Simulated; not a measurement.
# C2HFMgO: the cost of one run

The runs use an electronic-structure code; RKS SPW92 (LDA)/def2-TZVP.

### 1 The starting structure

5 atoms, charge 0, spin multiplicity 1.

Atoms are counted from 1 here; the program's logs count them from 0.

Bond lengths: F1–C2 1.327 Å, C2–C3 1.390 Å, C2–O4 1.235 Å, C3–H5 1.111 Å. Angles: F1–C2–C3 128.7°, F1–C2–O4 124.0°, C3–C2–O4 106.6°, C2–C3–H5 116.7°.

Geometry (Å):

```mol
C2HFO
  3D, bonds by distance, orders not assigned

  5  4  0  0  0  0  0  0  0  0999 V2000
   -0.4555   -0.7141    1.4489 F   0  0
   -0.1582   -0.3816    0.1986 C   0  0
   -0.1620    0.8785   -0.3892 C   0  0
   -0.0032   -1.1976   -0.7160 O   0  0
    0.8288    1.3411   -0.5838 H   0  0
  1  2  8  0
  2  3  8  0
  2  4  8  0
  3  5  8  0
M  END
```

This geometry comes from a loose relaxation at PBE in a small basis, which is not shown.

### 4 Plan of the scan

The probe is moved over the molecule's main plane (x and y are the axes of that plane, centred on the molecule).

The axes are (1) x of the probe's Mg atom: 11 values from −4.5 Å; (2) y of the probe's Mg atom: 11 values from −4.5 Å.

Nothing else is relaxed (molecule and probe rigid). Energies count from molecule and probe far apart, each relaxed in its own basis (no counterpoise correction). Points are written as (first, second).

The probe Mg2+ moves over a plane: the molecule's main plane. The molecule is turned into the frame of its main axes, as the inputs below show.

(The set-up runs are not shown.)

### 5 The run at (3.6 Å, −0.9 Å)

input.yaml reads:

```yaml
crystal:
  periodic: [false, false, false]
  atoms:
    - { symbol: F, position_ang: [1.356167, 0.275355, 0.016352] }
    - { symbol: C, position_ang: [0.077707, 0.017767, -0.04262] }
    - { symbol: C, position_ang: [-1.02037, 0.817334, 0.013189] }
    - { symbol: O, position_ang: [-0.413503, -1.110456, 0.013079] }
    - { symbol: H, position_ang: [-1.588246, 1.010972, -0.908823] }
    - { symbol: Mg, position_ang: [3.6, -0.9, 0.0] }
total_charge: 2
basis:
  gaussian: { orbitals: def2-TZVP }
hamiltonian:
  xc: lda
output:
  forces: true
```

Launch:

```sh
dft run input.yaml --threads 1 --pin off --max-ram 2560MiB --backend cpu --events-out ev --progress --plain --runs-dir out
```

Q: Estimate wall time and peak memory on 1 thread of Arm Neoverse V1, shared host.

About 5.5 s, with a peak of 0.27 GiB.
